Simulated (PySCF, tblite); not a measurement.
# C3H11B2N: geometry, infrared bands and NMR shifts

Wanted: the infrared bands and NMR shifts of C3H11B2N (`BCB(C)NC`), by calculation.

Programs: tblite 0.8.0 and PySCF 2.14.0, with density-fitted response routines of our own. Each step states its level of theory. These are calculated values for one molecule in the gas phase, unless marked as measured. Atoms are numbered from 0 throughout.

## 1. The molecule as given

17 atoms, charge 0, multiplicity 1; geometry from: force field or distance geometry start.

Bonds of the start (Å): B0–C1 1.60, C1–B2 1.57, B2–C3 1.61, B2–N4 1.54, N4–C5 1.47, B0–H6 1.18, B0–H7 1.18, C1–H8 1.11, C1–H9 1.12, C3–H10 1.11, C3–H11 1.10, C3–H12 1.11, N4–H13 1.04, C5–H14 1.11, C5–H15 1.11, C5–H16 1.11.

## 2. Relaxing the molecule with GFN2-xTB

What the job is given:

```
{"job": {"kind": "relax", "xc": "GFN2-xTB", "basis": "xTB"}, "charge": 0, "multiplicity": 1}
B      2.037500    -1.253100     0.230900
C      1.262500    -0.149000     1.083000
B      0.053400     0.443000     0.271800
C      0.317100     1.388100    -1.005200
N     -1.386100     0.187000     0.763000
C     -2.115700    -0.644400    -0.206200
H      3.168100    -1.097200    -0.048800
H      1.466800    -2.216200    -0.126900
H      1.971800     0.660400     1.366900
H      0.887100    -0.631300     2.026000
H      0.832500     0.795100    -1.787100
H     -0.641300     1.769400    -1.400000
H      0.952200     2.236200    -0.682700
H     -1.866200     1.111500     0.824200
H     -2.212800    -0.125900    -1.185900
H     -3.133700    -0.841000     0.198700
H     -1.600100    -1.620700    -0.331600
```

On the command line:

```bash
$ OMP_NUM_THREADS=1 python probes_run.py task.json out
```

One launch serves the whole session: the jobs run in the order shown.

Output:

```text
step      E/eV     max force
  0    -472.99500    1.512
  1    -473.11060    0.886
  2    -473.17691    0.516
  3    -473.18792    0.303
  4    -473.19525    0.213
  5    -473.19807    0.171
  6    -473.20516    0.210
  7    -473.20901    0.172
  8    -473.21252    0.182
  9    -473.21526    0.132
 10    -473.21848    0.185
 11    -473.22203    0.170
 12    -473.22591    0.175
 13    -473.22944    0.180
 14    -473.23293    0.162
 15    -473.23739    0.211
 16    -473.24327    0.205
 17    -473.24978    0.224
 18    -473.25605    0.238
 19    -473.26274    0.264
 20    -473.27261    0.308
 21    -473.29208    0.402
 22    -473.33094    0.783
 23    -473.38762    1.029
 24    -473.46768    0.889
 25    -473.55869    1.154
 26    -472.96292    4.854
 27    -473.68342    0.738
 28    -473.73538    0.671
 29    -473.86124    0.969
 30    -473.89729    0.603
 31    -473.94745    0.488
 32    -474.00198    0.657
 33    -474.03044    0.742
 34    -474.05699    0.432
 35    -474.08818    0.551
 36    -474.10635    0.502
 37    -474.12082    0.346
 38    -474.13080    0.239
 39    -474.14204    0.235
 40    -474.15287    0.239
 41    -474.16029    0.249
 42    -474.16596    0.237
 43    -474.17226    0.211
 44    -474.17875    0.236
 45    -474.18432    0.200
 46    -474.18850    0.156
 47    -474.19271    0.173
 48    -474.19849    0.212
 49    -474.20665    0.233
 50    -474.21586    0.255
 51    -474.22492    0.219
 52    -474.23346    0.251
 53    -474.24073    0.221
 54    -474.24604    0.183
 55    -474.24884    0.101
 56    -474.25015    0.090
 57    -474.25108    0.077
 58    -474.25211    0.084
 59    -474.25344    0.088
 60    -474.25463    0.116
 61    -474.25594    0.112
 62    -474.25728    0.100
 63    -474.25875    0.119
 64    -474.26068    0.106
 65    -474.26273    0.130
 66    -474.26448    0.115
 67    -474.26559    0.105
 68    -474.26668    0.081
 69    -474.26763    0.077
 70    -474.26883    0.077
 71    -474.26998    0.102
 72    -474.27162    0.105
 73    -474.27365    0.124
 74    -474.27566    0.095
 75    -474.27697    0.080
 76    -474.27771    0.068
 77    -474.27818    0.086
 78    -474.27881    0.068
 79    -474.27975    0.046
 80    -474.28024    0.047
 81    -474.28055    0.031
 82    -474.28071    0.027
 83    -474.28084    0.025
 84    -474.28098    0.030
 85    -474.28117    0.042
 86    -474.28135    0.039
 87    -474.28151    0.035
 88    -474.28167    0.036
 89    -474.28187    0.043
 90    -474.28215    0.036
 91    -474.28241    0.033
 92    -474.28262    0.036
 93    -474.28281    0.038
 94    -474.28305    0.044
 95    -474.28331    0.035
 96    -474.28351    0.022
 97    -474.28361    0.021
 98    -474.28369    0.020
 99    -474.28380    0.026
100    -474.28394    0.028
101    -474.28407    0.027
102    -474.28417    0.028
103    -474.28427    0.023
104    -474.28439    0.025
105    -474.28452    0.023
106    -474.28462    0.023
107    -474.28469    0.022
108    -474.28481    0.025
109    -474.28503    0.036
110    -474.28539    0.042
111    -474.28580    0.036
112    -474.28609    0.032
113    -474.28625    0.029
114    -474.28639    0.032
115    -474.28654    0.028
116    -474.28666    0.026
117    -474.28676    0.024
118    -474.28686    0.025
119    -474.28704    0.030
120    -474.28738    0.039
121    -474.28791    0.048
122    -474.28847    0.036
123    -474.28877    0.048
124    -474.28875    0.076
125    -474.28905    0.033
126    -474.28917    0.028
127    -474.28943    0.024
128    -474.28958    0.030
129    -474.28972    0.031
130    -474.28981    0.027
131    -474.28992    0.020
132    -474.29003    0.019
133    -474.29011    0.018
134    -474.29015    0.015
135    -474.29017    0.012
136    -474.29020    0.012
137    -474.29023    0.009
```

The steps of the relaxation: (not every step is listed)

```tsv
step	energy from step 0 (eV)	largest force (eV/Å)
0	0.0000	1.5116
1	-0.1156	0.8860
2	-0.1819	0.5159
3	-0.1929	0.3026
4	-0.2002	0.2132
5	-0.2031	0.1708
6	-0.2102	0.2099
7	-0.2140	0.1722
8	-0.2175	0.1821
20	-0.2776	0.3077
32	-1.0070	0.6570
44	-1.1837	0.2356
56	-1.2552	0.0902
68	-1.2717	0.0810
80	-1.2852	0.0471
92	-1.2876	0.0362
104	-1.2894	0.0246
116	-1.2917	0.0259
128	-1.2946	0.0297
132	-1.2950	0.0193
133	-1.2951	0.0182
134	-1.2951	0.0151
135	-1.2952	0.0122
136	-1.2952	0.0121
137	-1.2952	0.0093
```

Distances of close pairs at the start and the end, largest changes first:

```tsv
bond	before (Å)	after (Å)	change (Å)
B2–N4	1.542	1.385	-0.158
B0–C1	1.596	1.555	-0.041
C1–B2	1.572	1.609	+0.037
C1–H9	1.124	1.089	-0.034
N4–H13	1.044	1.011	-0.032
N4–C5	1.471	1.445	-0.025
C5–H16	1.111	1.086	-0.025
C1–H8	1.113	1.088	-0.025
```

The end geometry stands in the next job.

## 3. Infrared spectrum with GFN2-xTB

What the job is given:

```
{"job": {"kind": "ir", "xc": "GFN2-xTB", "basis": "xTB"}, "charge": 0, "multiplicity": 1}
B      1.600013    -1.416639    -0.039993
C      1.058162    -0.288726     0.882412
B      0.063620     0.598018    -0.018943
C      0.601650     1.927930    -0.703832
N     -1.256067     0.230851    -0.220427
C     -1.971544    -0.935882     0.244202
H      2.535462    -1.224575    -0.719618
H      1.060226    -2.455759    -0.105973
H      1.850685     0.364881     1.242107
H      0.514757    -0.669749     1.746283
H      1.431090     1.703896    -1.372454
H     -0.155690     2.449347    -1.287442
H      0.985708     2.632436     0.032047
H     -1.848488     0.827219    -0.782192
H     -2.309713    -1.544047    -0.599866
H     -2.848744    -0.644467     0.829906
H     -1.318125    -1.542702     0.863875
```

Output:

```text
mode    cm-1     km/mol
  1      72.7      0.58
  2      87.6      1.26
  3     112.0      0.22
  4     156.9      0.08
  5     187.1      0.29
  6     213.6      1.14
  7     248.0      0.27
  8     295.8      1.13
  9     415.0      6.11
 10     464.1      1.27
 11     659.7     72.20
 12     677.3      7.14
 13     709.6      0.62
 14     819.0     57.60
 15     864.2      7.55
 16     867.0    124.23
 17     916.8      7.07
 18    1005.9     24.79
 19    1042.8    124.26
 20    1061.7     59.16
 21    1098.1    133.17
 22    1111.8      3.89
 23    1115.6     10.28
 24    1145.2    131.08
 25    1218.4    131.18
 26    1323.4     69.97
 27    1396.7     30.05
 28    1410.8      4.75
 29    1470.8    114.47
 30    1478.9     10.00
 31    1494.4     42.78
 32    1502.5     10.68
 33    1504.6     18.18
 34    1519.1     45.12
 35    2609.8    140.45
 36    2632.5    170.10
 37    2936.1     48.45
 38    2959.3     65.35
 39    2988.7     55.63
 40    3005.3     21.98
 41    3012.0     84.00
 42    3014.2     48.47
 43    3029.2     26.68
 44    3060.7     14.86
 45    3414.6      5.16
```

Which atoms move in the most intense modes:

```tsv
cm⁻¹	km/mol	atoms
867	124.2	H10 24 %, H12 15 %, B2 13 %, C3 13 %
1043	124.3	H16 21 %, B2 20 %, H13 15 %
1098	133.2	H9 51 %, H8 14 %, C1 13 %
1145	131.1	B2 41 %, H16 15 %
1218	131.2	H7 37 %, H6 36 %, B0 23 %
1471	114.5	H15 28 %, N4 20 %, B2 16 %, H14 14 %
2610	140.4	H7 66 %, H6 29 %
2632	170.1	H6 63 %, H7 26 %, B0 11 %
```

## 4. NMR shieldings: PBE0/pcSseg-1

The job, as its differences from that of step 3:

```diff
@@ -1,2 +1,2 @@
-{"job": {"kind": "ir", "xc": "GFN2-xTB", "basis": "xTB"}, "charge": 0, "multiplicity": 1}
+{"job": {"kind": "nmr", "xc": "PBE0", "basis": "pcSseg-1"}, "charge": 0, "multiplicity": 1}
 B      1.600013    -1.416639    -0.039993
```

Method: GIAO PBE0/pcSseg-1 NMR shielding, non-relativistic, gas phase.

Output:

```text
coarse grid: 13312 points
cycle   1  E = -225.0146885543  dE =  3.614e-01  |g| = 4.982e-01  |ddm| = 3.377e+00
cycle   2  E = -225.0041596235  dE =  1.053e-02  |g| = 5.448e-01  |ddm| = 9.027e-01
cycle   3  E = -225.0811198133  dE = -7.696e-02  |g| = 4.319e-02  |ddm| = 5.012e-01
cycle   4  E = -225.0814985841  dE = -3.788e-04  |g| = 2.201e-02  |ddm| = 5.409e-02
cycle   5  E = -225.0816070586  dE = -1.085e-04  |g| = 6.135e-03  |ddm| = 1.809e-02
cycle   6  E = -225.0816141945  dE = -7.136e-06  |g| = 2.086e-03  |ddm| = 5.216e-03
final grid: 126128 points
cycle   7  E = -225.1113064316  dE = -4.353e-05  |g| = 8.821e-03  |ddm| = 2.595e-02
cycle   8  E = -225.1113013659  dE =  5.066e-06  |g| = 9.919e-03  |ddm| = 1.604e-02
cycle   9  E = -225.1113270274  dE = -2.566e-05  |g| = 4.996e-04  |ddm| = 8.369e-03
cycle  10  E = -225.1113270865  dE = -5.914e-08  |g| = 1.675e-04  |ddm| = 5.234e-04
cycle  11  E = -225.1113270934  dE = -6.904e-09  |g| = 4.886e-05  |ddm| = 1.576e-04
cycle  12  E = -225.1113270939  dE = -4.948e-10  |g| = 1.938e-05  |ddm| = 4.893e-05
converged SCF energy = -225.1113270939

GIAO shielding tensors (ppm)
atom      isotropic    diamagn.    paramagn.     s11        s22        s33       span
  0 B       17.145     192.886    -175.741    -63.570    -19.855    134.861    198.430
  1 C      147.599     255.676    -108.078     82.609    160.015    200.172    117.564
  2 B       61.101     193.822    -132.722     31.653     43.729    107.921     76.268
  3 C      176.311     253.063     -76.752    164.880    169.280    194.773     29.892
  4 N      140.683     321.730    -181.047     43.658    184.092    194.299    150.640
  5 C      152.670     245.245     -92.575    130.025    143.427    184.559     54.535
  6 H       24.024      30.361      -6.338     16.515     26.804     28.752     12.237
  7 H       23.900      30.487      -6.587     15.920     26.548     29.232     13.313
  8 H       29.285      32.381      -3.096     26.481     28.583     32.790      6.309
  9 H       29.210      33.175      -3.965     25.790     28.769     33.070      7.280
 10 H       31.120      31.542      -0.422     27.390     29.308     36.662      9.273
 11 H       31.824      31.950      -0.126     27.638     30.385     37.448      9.809
 12 H       31.126      30.979       0.147     27.694     29.077     36.607      8.913
 13 H       27.671      33.472      -5.801     20.513     28.975     33.524     13.012
 14 H       28.811      28.912      -0.100     24.341     26.615     35.478     11.136
 15 H       28.797      28.177       0.621     24.111     26.866     35.415     11.304
 16 H       28.103      31.087      -2.985     24.022     28.740     31.545      7.523
```

Wall time 70 s (1 thread of Intel Xeon at 2.50GHz, shared host); peak memory 0.73 GiB.

Shifts follow as δ = σ(reference) − σ, with reference shieldings (ppm) from runs at the same level and on the same kind of geometry: 1H TMS 31.72, 13C TMS 186.9, 15N NH3 267.7, 11B BF3·OEt2 100.1. The references are single molecules in the gas phase, so shifts against H2O, NH3, PH3, H3PO4 or CFCl3 are not on the usual liquid scales and can be off by tens of ppm. Atoms listed in one row are averaged.

```tsv
atoms	environment	σ (ppm)	δ (ppm)	δ scaled to CDCl3
C1	sp3 CH2 bonded to 2 B	147.6	39.3	36.5
C5	methyl carbon bonded to N	152.7	34.3	31.5
C3	methyl carbon bonded to B	176.3	10.6	8.4
H6, H7	hydrogen on a boron bonded to C	23.96	7.76	–
H13	hydrogen on a nitrogen bonded to C, B	27.67	4.05	–
H14, H15, H16	hydrogen on a methyl carbon bonded to N	28.57	3.15	3.07
H8, H9	hydrogen on an sp3 CH2 bonded to 2 B	29.25	2.47	2.43
H10, H11, H12	hydrogen on a methyl carbon bonded to B	31.36	0.36	0.45
B0	boron bonded to C, 2 H	17.1	82.9	–
B2	boron bonded to 2 C, N	61.1	39.0	–
N4	nitrogen bonded to C, B, H	140.7	127.0	–
```

The scaled column applies a straight-line fit of computed shieldings to shifts measured in CDCl3 (root-mean-square error 0.16 ppm for H, 1.9 ppm for C).

The run also stored atomic charges by several schemes (e):

```tsv
atoms	Mulliken	IAO	Hirshfeld	ESP fit
B0	0.14	0.05	0.14	0.38
C1	-0.61	-0.54	-0.21	-0.46
B2	0.42	0.28	0.18	0.49
C3	-0.51	-0.57	-0.20	-0.79
N4	-0.51	-0.36	-0.16	-0.46
C5	-0.10	-0.30	-0.06	-0.23
```

Mayer bond orders: B0–C1 1.05, C1–B2 0.93, B2–C3 1.03, B2–N4 1.33, N4–C5 0.97.

The fields below are evaluated on a grid from the run's orbitals.

Frontier orbitals at PBE0/pcSseg-1, with the share of their density that lies nearest to each atom:

```tsv
orbital	energy (eV)	lies on
HOMO	-7.57	N4 52 %; B2 10 %; H13, H14, H15 about 7 % each
LUMO	-1.02	B0 46 %; H6, H7 about 14 % each; B2 9 %
```

ELF in a plane through or near 5 of the atoms.

Ten even steps from '0' (0.00) to '9' (1.00):
```
0000000000000000000000000000
0000000000000000000000000000
0000000000000000000000000000
0000000002310000000000000000
0000000038871002310000000000
0000000148871017730000000000
0000013666651027841167620000
0000014762274357753599840000
0000002564792386486388730000
0000000123543235454143200000
0000000000167741069982000000
0000000001257751079995100000
0000000001379861004983000000
0000000001278862000000000000
0000000001233345410000000000
0000000001111235630000000000
0000000000000013310000000000
0000000000000000000000000000
0000000000000000000000000000
0000000000000000000000000000
```
The map spans 10.8 Å across and 10.1 Å up, centred on the molecule. Atoms in the plane (x, y in Å): B2 (-0.4, 0.4), C3 (-1.7, 1.3), N4 (0.8, 1.0), C5 (2.2, 0.4), H16 (2.1, -0.6).

log10 of the density (e/Å³) in the same plane.

Ten even steps from ' ' (-4.0) to '@' (1.0):
```
                                                        
                                                        
              ............                              
          ..::::--------::::::::::....                  
        ..::--==++++++++==--========--::::......        
      ..::--==++********++==++++**++==--------::..      
      ::--==++**##%%####******####****++++++++--::..    
      ::--++**##%%@@%%########%%%%########****==--..    
      ::--==++####%%%%%%%%%%%%@@@@%%%%%%%%##**++--..    
      ..::====++****####@@%%########%%@@%%##**==--..    
        ::----==++++**########****##%%%%##**++--::..    
          ::::--==++**##%%####**++**####**++==--..      
          ..::--==++**##%%%%##**++++++++++==--::        
          ..::--==++**##%%####**++======--::::..        
          ..::--==++++**********++==--::....            
          ....::--==++++++++++++++==--::..              
            ..::::----==========----::..                
                ....::::::::::::::::..                  
                      ............                      
                                                        
```
The map spans 10.8 Å across and 10.1 Å up, centred on the molecule. Atoms in the plane (x, y in Å): B2 (-0.4, 0.4), C3 (-1.7, 1.3), N4 (0.8, 1.0), C5 (2.2, 0.4), H16 (2.1, -0.6).

On the surface of density 0.002 e/bohr³ the electrostatic potential runs from -0.53 to 1.54 V.

## 5. Summary of results

```
                                                              quantity                             value
                             strongest single infrared mode (GFN2-xTB)             2632 cm⁻¹, 170 km/mol
                                          zero-point energy (GFN2-xTB)                     89.1 kcal/mol
                                13C shifts against TMS (PBE0/pcSseg-1)              39.3, 34.3, 10.6 ppm
1H shifts against TMS (PBE0/pcSseg-1, means over atoms taken as alike)  7.76, 4.05, 3.15, 2.47, 0.36 ppm
                           11B shifts against BF3·OEt2 (PBE0/pcSseg-1)                    82.9, 39.0 ppm
                                15N shifts against NH3 (PBE0/pcSseg-1)                         127.0 ppm
                                 surface potential, least and greatest                -0.53 V and 1.54 V
```

Relaxing lowered the energy by 1.295 eV in 137 steps; the close pair that moved most is B2–N4, from 1.542 to 1.385 Å. No mode is imaginary among the 45: a minimum at this level. The strongest single mode, at 2632 cm⁻¹, moves mainly H6. GFN2-xTB is a fitted tight-binding method: band positions and strengths are rough. Its intensities can rank the bands wrongly. At PBE0/pcSseg-1: Shielding is most anisotropic at B0 (span 198 ppm, paramagnetic term -176 ppm). At PBE0/pcSseg-1, counted by nearest atom on the grid, the HOMO lies on N4 52 %; B2 10 %, the LUMO on B0 46 %; H6, H7 about 14 % each.
